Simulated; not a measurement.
# TiTlB8: a trial structure relaxed, part 3 of 4

Where does this trial cell of TiTlB8 go when cell and atoms are let free?

DFT PBE+D3(BJ), scalar-relativistic, plane waves, PAW.

## (4) Spin check on a coarse mesh

The input, input.yaml:

```yaml
crystal:
  lattice:
    - [3.0281965829, 0.0, 0.0]
    - [-1.5140982915, 2.6224951685, 0.0]
    - [0.0, 0.0, 12.1973732486]
  atoms:
    - { symbol: Ti, position: [0.0, 0.0, 0.0], spin: 1.0 }
    - { symbol: Tl, position: [0.3333333333, 0.6666666667, 0.5] }
    - { symbol: B, position: [0.3333333333, 0.6666666667, 0.881239865] }
    - { symbol: B, position: [0.6666666667, 0.3333333333, 0.8683279224] }
    - { symbol: B, position: [0.3333333333, 0.6666666667, 0.118760135] }
    - { symbol: B, position: [0.6666666667, 0.3333333333, 0.1316720776] }
    - { symbol: B, position: [0.6666666667, 0.3333333333, 0.2846800615] }
    - { symbol: B, position: [0.0, 0.0, 0.2962616811] }
    - { symbol: B, position: [0.6666666667, 0.3333333333, 0.7153199385] }
    - { symbol: B, position: [0.0, 0.0, 0.7037383189] }
basis:
  ecutwfc: 420
kpoints:
  mp_grid: { grid: [6, 6, 2] }
hamiltonian:
  xc: pbe
  dispersion: d3bj
scf:
  occupations: { method: gaussian, width: 0.1 }
  lower_state_search: "off"
output:
  forces: true
  stress: true
  eigenvalues: true
  populations: true
magnetization:
  spin_polarized: true
```

The run is started by

```console
$ dft run input.yaml --threads 1 --pin off --max-ram 2560MiB --backend cpu --events-out ev --progress --plain --runs-dir out
```

The program printed (excerpt; [...] marks lines left out):

```text
[...]
SCF converged after 15 iterations
Magnetization: 0.0000 μB (24.5000 up, 24.5000 down)
Absolute magnetization: 0.0000 μB (∫|ρ↑−ρ↓|, with the PAW one-centre terms)
Spin contamination: 0.0000 ħ² per cell (⟨S²⟩ above its minimum at these occupations)
[...]
Free energy (F): -15191.548556 eV
[...]
E sigma→0 (E₀):  -15191.543108 eV
Entropy (-TS):   -0.010895 eV (-1.089 meV/atom)
Fermi energy:    10.869425 eV
[...]
--- Löwdin populations: 10 sites ---
  site symbol       q [e]    m [muB]
     0     Ti     11.1058     0.0000
     1     Tl     12.6100     0.0000
     2      B      3.1289    -0.0000
     3      B      3.2538     0.0000
     4      B      3.1289    -0.0000
     5      B      3.2538     0.0000
     6      B      3.2263     0.0000
     7      B      2.9657    -0.0000
     8      B      3.2263     0.0000
     9      B      2.9657    -0.0000
  spilling = 0.002751 (of n_electrons = 49.000000)
```

Run time: 32 s. Hardware: 1 thread of Arm Neoverse N1, shared host; peak memory 0.38 GiB.

By site:

```csv
atom,Löwdin electrons
Ti1,11.11
Tl2,12.61
B3,3.13
B4,3.25
B5,3.13
B6,3.25
B7,3.23
B8,2.97
B9,3.23
B10,2.97
```

The same cell is solved with trial moments on Ti. The largest site moment that stays is 0.00 μB and the cell's total 0.00 μB. The workflow keeps spin only above 0.25 μB on a site, so the next run goes without spin.

## (5) Full relaxation

The end of the coarse run is made exact in the group found at a tolerance of 0.06 Å and reduced to its primitive cell.

Changes to input.yaml since step 4:

```diff
@@ -6,3 +6,3 @@
   atoms:
-    - { symbol: Ti, position: [0.0, 0.0, 0.0], spin: 1.0 }
+    - { symbol: Ti, position: [0.0, 0.0, 0.0] }
     - { symbol: Tl, position: [0.3333333333, 0.6666666667, 0.5] }
@@ -19,3 +19,3 @@
 kpoints:
-  mp_grid: { grid: [6, 6, 2] }
+  mp_grid: { grid: [12, 12, 4] }
 hamiltonian:
@@ -25,3 +25,2 @@
   occupations: { method: gaussian, width: 0.1 }
-  lower_state_search: "off"
 output:
@@ -30,4 +29,10 @@
   eigenvalues: true
-  populations: true
-magnetization:
-  spin_polarized: true
+  write_density: true
+  write_potential: true
+  elf: true
+  volumetric_format: npy
+relax:
+  adjacent_minimum: "off"
+  f_tol: 0.01
+  max_steps: 80
+  cell: { stress_tol: 0.05 }
```

The run is started by

```console
$ dft run input.yaml --threads 1 --pin off --max-ram 2560MiB --backend cpu --events-out ev --progress --plain --runs-dir out
```

The program printed:

```text
Warning: RAYON_NUM_THREADS=1 ignored (pool sized by the plan → 1); use --threads N
Engine: dft, aarch64-unknown-linux-gnu
Pseudopotentials: kind: paw
Pseudopotential: Ti, paw, valence charge 12, recommended cutoff 420 eV (normal), Ti.paw
Pseudopotential: Tl, paw, valence charge 13, recommended cutoff 420 eV (normal), Tl.paw
Pseudopotential: B, paw, valence charge 3, recommended cutoff 420 eV (normal), B.paw
Functional definition: PBE
  parameter kappa = 0.804
  parameter beta = 0.06672455060314922
  exchange = pbe_x(kappa = kappa, mu = beta*pi^2/3)
  correlation = pbe_c(beta = beta)
Crystal: 10 atoms, lattice volume = 96.865 Å³
Basis set: ecut = 420 eV, 1877 PW (Γ), exchange–correlation on 48×48×180 points (8 copies of the dense FFT grid, shifted against one another)
Bands: 35, of which v1, the nominal top of the filled ones, is band 25 counted from 1 (24 counted from 0)
Symmetry: 12 space group operations
Space group: P-6m2 (ITA 187), of the structure as read, at distance tolerance 4.6e-5 Å
k-points: 57 of 576 (time reversal used)
Non-local potential: Ti, projectors of the file, l = 0: 3, l = 1: 2, l = 2: 3, l = 3: 1
Non-local potential: Tl, projectors of the file, l = 0: 2, l = 1: 2, l = 2: 2, l = 3: 1
Non-local potential: B, projectors of the file, l = 0: 2, l = 1: 2, l = 2: 1
PAW form: soft (Blöchl's): semilocal exchange-correlation on the pseudo side does not see the compensation charge
PAW one-centre angular grid: Ti, 590 points (default); XC on 64 Gauss nodes
PAW one-centre angular grid: Tl, 590 points (default); XC on 64 Gauss nodes
PAW one-centre angular grid: B, 110 points (default); XC on 64 Gauss nodes
Initial density: superposition of atomic densities (neutral atoms: chi_scale 0, normalization atom), corrected by the library's trained network
Initial wavefunctions: pseudopotential atomic-orbital guess
Functional: x = pbe(κ = 0.804, μ = 0.2195149727645171), c = pbe(β = 0.06672455060314922)
SCF iter   1: F=—  HF=-15191.621139 eV  |F-HF|=—  |Δ(HF+E_count)|=         —  Δρ=1.31e-2  dr2=2.26e0  ethr=1.77e-3  ⟨swp⟩=6.0  Hψ=9023  notcnv=0  defer=2
preconditioner: auto → Kerker (q_TF=auto, 2.435 Å⁻¹)  [metal: Δε(μ)=0.063 eV  Ē_g=10.019 eV  σ=0.100 eV  W_gap=0.34  n_scr=14 (ndim 8)  ℏωp=24.2 eV  f_vac=0.000  D(μ)=3.06/eV (n_scr^D=8)]
SCF iter   2: F=—  HF=-15191.556352 eV  |F-HF|=—  |Δ(HF+E_count)|=   6.48e-2  Δρ=8.25e-3  dr2=1.17e0  ethr=1.77e-3  ⟨swp⟩=1.0  Hψ=2451  notcnv=0  defer=3
SCF iter   3: F=—  HF=-15191.491455 eV  |F-HF|=—  |Δ(HF+E_count)|=   6.49e-2  Δρ=1.94e-3  dr2=7.64e-3  ethr=1.77e-3  ⟨swp⟩=2.0  Hψ=2019  notcnv=0  defer=3
SCF iter   4: F=—  HF=-15191.490674 eV  |F-HF|=—  |Δ(HF+E_count)|=   7.81e-4  Δρ=4.72e-4  dr2=2.29e-3  ethr=1.56e-5  ⟨swp⟩=1.5  Hψ=2447  notcnv=0  defer=146
SCF iter   5: F=—  HF=-15191.490471 eV  |F-HF|=—  |Δ(HF+E_count)|=   2.03e-4  Δρ=1.33e-4  dr2=5.71e-5  ethr=4.67e-6  ⟨swp⟩=1.2  Hψ=1812  notcnv=0  defer=146
SCF iter   6: F=—  HF=-15191.490455 eV  |F-HF|=—  |Δ(HF+E_count)|=   1.57e-5  Δρ=3.34e-5  dr2=1.94e-6  ethr=1.17e-7  ⟨swp⟩=2.1  Hψ=2243  notcnv=0  defer=162
SCF iter   7: F=—  HF=-15191.490455 eV  |F-HF|=—  |Δ(HF+E_count)|=   1.43e-8  Δρ=8.09e-6  dr2=1.83e-7  ethr=3.95e-9  ⟨swp⟩=2.6  Hψ=2725  notcnv=0  defer=162
SCF iter   8: F=-15191.490455 eV  HF=-15191.490455 eV  |F-HF|=5.82e-11  |Δ(HF+E_count)|=   2.20e-9  Δρ=1.34e-6  dr2=1.86e-9  ethr=2.04e-10  ⟨swp⟩=13.1  Hψ=12559  notcnv=0
SCF 1 converged in 8 iterations: F = -15191.490455 eV  dr2 = 1.86e-9
relax step   1: F+E_penalty+E_count = -15191.49045532 eV  Δ(F+E_penalty+E_count) = +0.000e0 eV  max|allowed force component| = 1.155e-1 eV/Å  Δτ_max = 0.0000 Å  P = +0.162 GPa  Ω = 96.865 Å³  (8 SCF iters, dr2 threshold 1.00e-7 eV, accepted)
Crystal: 10 atoms, lattice volume = 99.170 Å³
Basis set: ecut = 420 eV, 1889 PW (Γ), exchange–correlation on 48×48×180 points (8 copies of the dense FFT grid, shifted against one another)
Initial density: handed on by an earlier stage of this run
Initial wavefunctions: those handed on with the density
iter 1 solved again at ethr=4.65e-4 eV; its pass at ethr=3.10e-3 eV (dr2=2.28e-1 eV) is discarded
SCF iter   1: F=—  HF=-15191.543412 eV  |F-HF|=—  |Δ(HF+E_count)|=         —  Δρ=1.32e-2  dr2=2.28e-1  ethr=4.65e-4  ⟨swp⟩=1.3  Hψ=11733  notcnv=0
preconditioner: auto → Kerker (q_TF=auto, 2.426 Å⁻¹)  [metal: Δε(μ)=0.016 eV  Ē_g=10.112 eV  σ=0.100 eV  W_gap=0.09  n_scr=14 (ndim 8)  ℏωp=23.9 eV  f_vac=0.000  D(μ)=4.76/eV (n_scr^D=52)]
SCF iter   2: F=—  HF=-15191.507994 eV  |F-HF|=—  |Δ(HF+E_count)|=   3.54e-2  Δρ=7.44e-3  dr2=8.75e-2  ethr=4.65e-4  ⟨swp⟩=1.0  Hψ=1996  notcnv=0
SCF iter   3: F=—  HF=-15191.487926 eV  |F-HF|=—  |Δ(HF+E_count)|=   2.01e-2  Δρ=8.13e-4  dr2=3.87e-3  ethr=1.78e-4  ⟨swp⟩=2.4  Hψ=2761  notcnv=0
SCF iter   4: F=—  HF=-15191.487634 eV  |F-HF|=—  |Δ(HF+E_count)|=   2.91e-4  Δρ=2.04e-4  dr2=6.68e-5  ethr=7.89e-6  ⟨swp⟩=1.0  Hψ=2004  notcnv=0
SCF iter   5: F=—  HF=-15191.487612 eV  |F-HF|=—  |Δ(HF+E_count)|=   2.21e-5  Δρ=5.21e-5  dr2=4.83e-6  ethr=1.36e-7  ⟨swp⟩=2.1  Hψ=3047  notcnv=0
SCF iter   6: F=-15191.487613 eV  HF=-15191.487613 eV  |F-HF|=1.48e-7  |Δ(HF+E_count)|=   2.96e-7  Δρ=1.40e-5  dr2=3.21e-7  ethr=2.04e-9  ⟨swp⟩=10.9  Hψ=13581  notcnv=0
SCF 2 converged in 6 iterations: F = -15191.487613 eV  dr2 = 3.21e-7
relax step   2: F+E_penalty+E_count = -15191.48761257 eV  Δ(F+E_penalty+E_count) = +2.843e-3 eV  max|allowed force component| = 7.872e-2 eV/Å  Δτ_max = 0.0897 Å  P = -0.950 GPa  Ω = 99.170 Å³  energy of the carried Pulay correction = -3.012e-3 eV  (6 SCF iters, dr2 threshold 1.00e-6 eV, accepted)
Crystal: 10 atoms, lattice volume = 97.915 Å³
iter 1 solved again at ethr=1.02e-4 eV; its pass at ethr=3.10e-3 eV (dr2=5.02e-2 eV) is discarded
SCF iter   1: F=—  HF=-15191.513726 eV  |F-HF|=—  |Δ(HF+E_count)|=         —  Δρ=6.75e-3  dr2=4.98e-2  ethr=1.02e-4  ⟨swp⟩=1.4  Hψ=9897  notcnv=0
preconditioner: auto → Kerker (q_TF=auto, 2.431 Å⁻¹)  [metal: Δε(μ)=0.021 eV  Ē_g=10.090 eV  σ=0.100 eV  W_gap=0.12  n_scr=14 (ndim 8)  ℏωp=24.0 eV  f_vac=0.000  D(μ)=4.17/eV (n_scr^D=40)]
SCF iter   2: F=—  HF=-15191.505590 eV  |F-HF|=—  |Δ(HF+E_count)|=   8.14e-3  Δρ=3.81e-3  dr2=1.92e-2  ethr=1.02e-4  ⟨swp⟩=1.0  Hψ=1995  notcnv=0
SCF iter   3: F=—  HF=-15191.500952 eV  |F-HF|=—  |Δ(HF+E_count)|=   4.64e-3  Δρ=3.90e-4  dr2=1.16e-3  ethr=3.91e-5  ⟨swp⟩=2.3  Hψ=2628  notcnv=0
SCF iter   4: F=—  HF=-15191.500862 eV  |F-HF|=—  |Δ(HF+E_count)|=   8.98e-5  Δρ=8.76e-5  dr2=2.55e-5  ethr=2.36e-6  ⟨swp⟩=1.0  Hψ=1996  notcnv=0
SCF iter   5: F=—  HF=-15191.500846 eV  |F-HF|=—  |Δ(HF+E_count)|=   1.65e-5  Δρ=2.61e-5  dr2=1.89e-6  ethr=5.21e-8  ⟨swp⟩=2.4  Hψ=2932  notcnv=0
SCF iter   6: F=-15191.500846 eV  HF=-15191.500846 eV  |F-HF|=3.52e-8  |Δ(HF+E_count)|=   5.50e-8  Δρ=7.48e-6  dr2=8.51e-8  ethr=2.04e-9  ⟨swp⟩=10.0  Hψ=12599  notcnv=0
SCF 3 converged in 6 iterations: F = -15191.500846 eV  dr2 = 8.51e-8
relax step   3: F+E_penalty+E_count = -15191.50084569 eV  Δ(F+E_penalty+E_count) = -1.323e-2 eV  max|allowed force component| = 2.384e-2 eV/Å  Δτ_max = 0.0459 Å  P = -0.136 GPa  Ω = 97.915 Å³  energy of the carried Pulay correction = -1.381e-3 eV  (6 SCF iters, dr2 threshold 1.00e-6 eV, accepted)
[... 12 lines left out ...]
relax step   4: F+E_penalty+E_count = -15191.50147289 eV  Δ(F+E_penalty+E_count) = -6.272e-4 eV  max|allowed force component| = 2.047e-2 eV/Å  Δτ_max = 0.0053 Å  P = +0.003 GPa  Ω = 97.689 Å³  energy of the carried Pulay correction = -1.085e-3 eV  (6 SCF iters, dr2 threshold 5.21e-7 eV, accepted)
[... 11 lines left out ...]
relax step   5: F+E_penalty+E_count = -15191.50144857 eV  Δ(F+E_penalty+E_count) = +2.432e-5 eV  max|allowed force component| = 1.748e-2 eV/Å  Δτ_max = 0.0036 Å  P = -0.005 GPa  Ω = 97.706 Å³  energy of the carried Pulay correction = -1.108e-3 eV  (6 SCF iters, dr2 threshold 2.62e-8 eV, rejected (line search))
[... 11 lines left out ...]
relax step   6: F+E_penalty+E_count = -15191.50151430 eV  Δ(F+E_penalty+E_count) = -4.142e-5 eV  max|allowed force component| = 2.912e-3 eV/Å  Δτ_max = 0.0018 Å  P = +0.006 GPa  Ω = 97.693 Å³  energy of the carried Pulay correction = -1.090e-3 eV  (7 SCF iters, accepted)
Initial wavefunctions: pseudopotential atomic-orbital guess (no wavefunctions were taken with the density)
iter 1 solved again at ethr=3.90e-8 eV; its pass at ethr=3.10e-3 eV (dr2=1.91e-5 eV) is discarded
SCF iter   1: F=—  HF=-15191.502536 eV  |F-HF|=—  |Δ(HF+E_count)|=         —  Δρ=5.97e-5  dr2=1.79e-7  ethr=3.90e-8  ⟨swp⟩=3.2  Hψ=13953  notcnv=0
preconditioner: auto → Kerker (q_TF=auto, 2.432 Å⁻¹)  [metal: Δε(μ)=0.005 eV  Ē_g=10.114 eV  σ=0.100 eV  W_gap=0.03  n_scr=14 (ndim 8)  ℏωp=24.1 eV  f_vac=0.000  D(μ)=4.30/eV (n_scr^D=40)]
SCF iter   2: F=—  HF=-15191.502528 eV  |F-HF|=—  |Δ(HF+E_count)|=   7.04e-6  Δρ=3.09e-5  dr2=5.07e-8  ethr=3.65e-10  ⟨swp⟩=2.2  Hψ=2980  notcnv=0
SCF iter   3: F=—  HF=-15191.502532 eV  |F-HF|=—  |Δ(HF+E_count)|=   3.38e-6  Δρ=8.60e-7  dr2=6.51e-10  ethr=1.03e-10  ⟨swp⟩=2.0  Hψ=2979  notcnv=0
iter 4 did not close the SCF: its close was put off for the readings that it lacked (scf_convergence_deferred on its scf_iter line)
SCF iter   4: F=-15191.502532 eV  HF=-15191.502532 eV  |F-HF|=4.00e-11  |Δ(HF+E_count)|=  4.11e-10  Δρ=1.54e-7  dr2=6.08e-11  ethr=1.33e-12  ⟨swp⟩=2.4  Hψ=3168  notcnv=0
iter 5 did not close the SCF: its close was put off for the readings that it lacked (scf_convergence_deferred on its scf_iter line)
SCF iter   5: F=-15191.502532 eV  HF=-15191.502532 eV  |F-HF|=9.09e-12  |Δ(HF+E_count)|=  9.09e-12  Δρ=3.14e-8  dr2=5.72e-12  ethr=1.00e-12  ⟨swp⟩=1.0  Hψ=1995  notcnv=0
iter 6 did not close the SCF: its close was put off for the readings that it lacked (scf_convergence_deferred on its scf_iter line)
SCF iter   6: F=-15191.502532 eV  HF=-15191.502532 eV  |F-HF|=3.64e-12  |Δ(HF+E_count)|=    0.00e0  Δρ=1.03e-8  dr2=6.32e-13  ethr=1.00e-12  ⟨swp⟩=1.0  Hψ=1995  notcnv=0
iter 7 did not close the SCF: its close was put off for the readings that it lacked (scf_convergence_deferred on its scf_iter line)
SCF iter   7: F=-15191.502532 eV  HF=-15191.502532 eV  |F-HF|=5.46e-12  |Δ(HF+E_count)|=  5.46e-12  Δρ=2.97e-9  dr2=2.86e-14  ethr=1.00e-12  ⟨swp⟩=1.0  Hψ=1995  notcnv=0
SCF iter   8: F=-15191.502532 eV  HF=-15191.502532 eV  |F-HF|=1.82e-12  |Δ(HF+E_count)|=  9.09e-12  Δρ=6.20e-10  dr2=4.43e-16  ethr=1.00e-12  ⟨swp⟩=2.7  Hψ=5967  notcnv=0
SCF 7 converged in 8 iterations: F = -15191.502532 eV  dr2 = 4.43e-16
relax step   7: F+E_penalty+E_count = -15191.50253186 eV  Δ(F+E_penalty+E_count) = -1.018e-3 eV  max|allowed force component| = 3.357e-3 eV/Å  Δτ_max = 0.0000 Å  P = +0.018 GPa  Ω = 97.693 Å³  stress off target by 1.91e-2 GPa  SCF on the basis re-selected at this cell (its energy is not comparable with the rows above)  (8 SCF iters)
basis re-selected at this cell: Δ(F+E_penalty+E_count) = -1.018e-3 eV, ΔP = +0.012 GPa vs the last step (what re-selecting the basis moved, of the pressure what is left beyond the Pulay correction that the steps carried, after the strain that the cell walked since its last selection, with what the two solves' SCF thresholds leave and, on support functions, any second-order correction that the steps lacked; it is no measure of the basis error at this ecutwfc). This SCF's stress stands 1.91e-2 GPa from its target on what of the cell is left free (relax.cell.stress_tol is 5.00e-2 GPa) and its largest allowed force component is 3.36e-3 eV/Å (relax.f_tol is 1.00e-2 eV/Å): within both
SCF converged after 8 iterations
Free energy (F): -15191.502532 eV
Harris-Foulkes:  -15191.502532 eV  (|F-HF|=1.82e-12)
Internal energy: -15191.481010 eV  (E = F + TS)
E sigma→0 (E₀):  -15191.491771 eV
Entropy (-TS):   -0.021522 eV (-2.152 meV/atom)
Fermi energy:    10.708948 eV
--- Per-component energies (eV) ---
  E_band       = -52.819945
  E_kinetic    = 991.166025
  E_local      = -2511.356084  (includes V_loc(G=0)·N_el)
  E_nonlocal   = 421.134059
  E_hartree    = 1040.548752
  E_xc         = -585.525472
  E_vxc        = -569.729108  (∫ρ·V_xc dr)
  E_paw        = -11840.642517  (= ΣΔE_a)
  E_vpaw       = -465.132484  (= ΣTr[D̂ρ^β])
  E_aug_tail   = 0.000143  (compensation charges beyond the density's cutoff)
  E_ewald      = -2703.999970
  E_disp       = -2.805945  (pairwise vdW)
  E_smearing   = -0.021522  (= −TS)
  E_closure    = -0.000000  (closes the sum)
  Σ components = -15191.502532   (vs F -15191.502532, Δ=0.00e0)
--- Forces (eV/Å), atoms counted from 1 ---
  atom   1  Ti    -0.00000000     0.00000000     0.00000000
  atom   2  Tl     0.00000000     0.00000000     0.00000000
  atom   3  B     -0.00000000     0.00000000    -0.00143297
  atom   4  B     -0.00000000    -0.00000000    -0.00109678
  atom   5  B      0.00000000     0.00000000     0.00143297
  atom   6  B     -0.00000000    -0.00000000     0.00109678
  atom   7  B     -0.00000000     0.00000000    -0.00335743
  atom   8  B     -0.00000000    -0.00000000     0.00042149
  atom   9  B     -0.00000000     0.00000000     0.00335743
  atom  10  B     -0.00000000    -0.00000000    -0.00042149
  max |Σ_I F_I| component: 2.41e-16 eV/Å
--- Stress (GPa, compression-positive) ---
        0.017979      -0.000000       0.000000
       -0.000000       0.017979       0.000000
        0.000000       0.000000       0.019101
  P = ⅓ Tr σ = 0.0184 GPa (0.184 kbar)
--- Band table (eV; the first three rows and the last of 57) ---
  k-point 0: bands = ["-45.6839", "-22.1188", "-21.7664", "-21.7664", "-2.4870", "-1.9250", "-1.8280", "-1.2812", "-1.2812", "-0.4502", "-0.4502", "-0.3217", "1.4482", "1.9283", "5.8905", "6.0482", "9.0712", "9.0712", "10.3151", "10.8168", "10.8168", "11.5953", "11.5953", "11.8322", "11.9084", "11.9084", "12.4636", "12.4636", "14.2138", "14.2138", "14.5683", "16.7504", "17.4366", "17.9660", "17.9660"]
  k-point 1: bands = ["-45.6839", "-22.1188", "-21.7664", "-21.7664", "-2.4685", "-1.9753", "-1.8241", "-1.2812", "-1.2812", "-0.4502", "-0.4502", "-0.1533", "0.9197", "2.5005", "4.9724", "7.0305", "9.0712", "9.0712", "9.7278", "10.8174", "10.8174", "11.5960", "11.5960", "11.9043", "11.9043", "12.2808", "12.4669", "12.4669", "14.2138", "14.2138", "14.5291", "16.5736", "17.5782", "17.9658", "17.9658"]
  k-point 2: bands = ["-45.6839", "-22.1188", "-21.7664", "-21.7664", "-2.4470", "-2.0245", "-1.8221", "-1.2812", "-1.2812", "-0.4502", "-0.4502", "0.1936", "0.4102", "2.9654", "4.4210", "7.7121", "9.0712", "9.0712", "9.0963", "10.8178", "10.8178", "11.5967", "11.5967", "11.9000", "11.9000", "12.4702", "12.4702", "12.6330", "14.2138", "14.2138", "14.4759", "16.4210", "17.7274", "17.9656", "17.9656"]
  k-point 56: bands = ["-45.6177", "-22.0708", "-22.0607", "-22.0182", "-1.0548", "-1.0382", "-1.0207", "-1.0028", "-0.5534", "2.4045", "2.5280", "3.1409", "3.1678", "3.7496", "4.0257", "5.3093", "5.3700", "6.2081", "6.2517", "6.2974", "6.7304", "8.5813", "9.3067", "9.3978", "9.9225", "10.7645", "11.9022", "12.4142", "12.8113", "13.3219", "13.5691", "15.1458", "15.2349", "15.9720", "16.7610"]
--- Relaxed structure (6 steps of the walk, 5 accepted, 1 SCFs on fresh bases) ---
  F+E_penalty+E_count = -15191.50253186 eV   max|allowed force component| = 3.357e-3 eV/Å   (the final SCF, on the basis selected at the relaxed cell)
  cell:  # Å, volume = 97.6926 Å³
    - [3.0206636107309244, 2.8795649186525605e-11, 0.0]
    - [-1.5103318053904, 2.6159714231658113, 0.0]
    - [0.0, 0.0, 12.363069246458178]
  atoms:
    - { symbol: Ti, position: [-1.7763568395198036e-17, -2.220446049258391e-17, 1.0611025152920736e-19] }
    - { symbol: Tl, position: [0.33333333333333337, 0.6666666666666667, 0.5] }
    - { symbol: B, position: [0.33333333333333337, 0.6666666666666667, 0.8824204559523042] }
    - { symbol: B, position: [0.6666666666666666, 0.3333333333333333, 0.8694154593948997] }
    - { symbol: B, position: [0.33333333333333337, 0.6666666666666667, 0.11757954404769583] }
    - { symbol: B, position: [0.6666666666666666, 0.3333333333333333, 0.1305845406051004] }
    - { symbol: B, position: [0.6666666666666666, 0.3333333333333333, 0.2810061835776074] }
    - { symbol: B, position: [-1.7763568395198036e-17, -2.220446049258391e-17, 0.29362138735502] }
    - { symbol: B, position: [0.6666666666666666, 0.3333333333333333, 0.7189938164223926] }
    - { symbol: B, position: [-1.7763568395198036e-17, -2.220446049258391e-17, 0.7063786126449801] }
```

Wall time 4.5 min (1 thread of Arm Neoverse N1, shared host); peak memory 0.46 GiB.

Step by step:

```
step  E - E(step 1) (eV/cell)  largest force component (eV/Å)  pressure (GPa)  volume (Å³)
   1                   0.0000                          0.1155            0.16        96.86
   2                   0.0028                          0.0787           -0.95        99.17
   3                  -0.0104                          0.0238           -0.14        97.92
   4                  -0.0110                          0.0205            0.00        97.69
   5                  -0.0110                          0.0175            0.00        97.71
   6                  -0.0111                          0.0029            0.01        97.69
   7                  -0.0121                          0.0034            0.02        97.69
```

Step 1 is the start. Step 7 repeats the geometry before it on a plane-wave basis chosen anew for that cell, so its energy need not be comparable with the rows above. Step 5 was tried and not accepted. The walk judges its steps with a correction for the finite basis (Pulay term) that this column leaves out, so accepted steps can climb here and lower ones be refused.

|  | before | after | change |
| --- | --- | --- | --- |
| a (Å) | 3.028 | 3.021 | -0.2 % |
| b (Å) | 3.028 | 3.021 | -0.2 % |
| c (Å) | 12.197 | 12.363 | +1.4 % |
| volume (Å³/atom) | 9.69 | 9.77 | +0.9 % |
| shortest distance (Å) | 1.754 | 1.751 | -0.2 % |
| space group (0.01 Å) | P-6m2 | P-6m2 | same |

Forces and stress were held to the start's 12 operations: a distortion of lower symmetry was not tested.

Density in a lattice plane of the grid's cell (edges 3.02 and 12.36 Å, at 0.667 of the third edge), which holds Tl and B.

Ten even steps from ' ' (0.08 e/Å³) to '@' (8.57 e/Å³):
```
            
            
            
            
            
            
            
            
  ..--..    
  ==@@==    
  ..--..    
            
            
            
            
            
            
            
            
            
```
Columns run along the first of these edges and rows up along the second, over one cell in 6 and 20 even steps from the bottom left corner. Atoms in the plane (fractional): Tl at (0.33, 0.50), B at (0.33, 0.88), B at (0.33, 0.12).

ELF in the same plane.

Ten even steps from '0' (0.03) to '9' (0.94):
```
256521
750675
750664
321233
610168
820289
510157
112111
332431
310032
332431
112111
510157
820289
610168
321233
750664
750675
256521
125212
```
Columns run along the first of these edges and rows up along the second, over one cell in 6 and 20 even steps from the bottom left corner. Atoms in the plane (fractional): Tl at (0.33, 0.50), B at (0.33, 0.88), B at (0.33, 0.12).

Both are smooth fields of the valence electrons: close to the nuclei they are not physical.

Maxima of ELF outside the ion cores: 0.95 on the B–B line, 0.8 Å from B.

(Continued in part 4 of 4.)
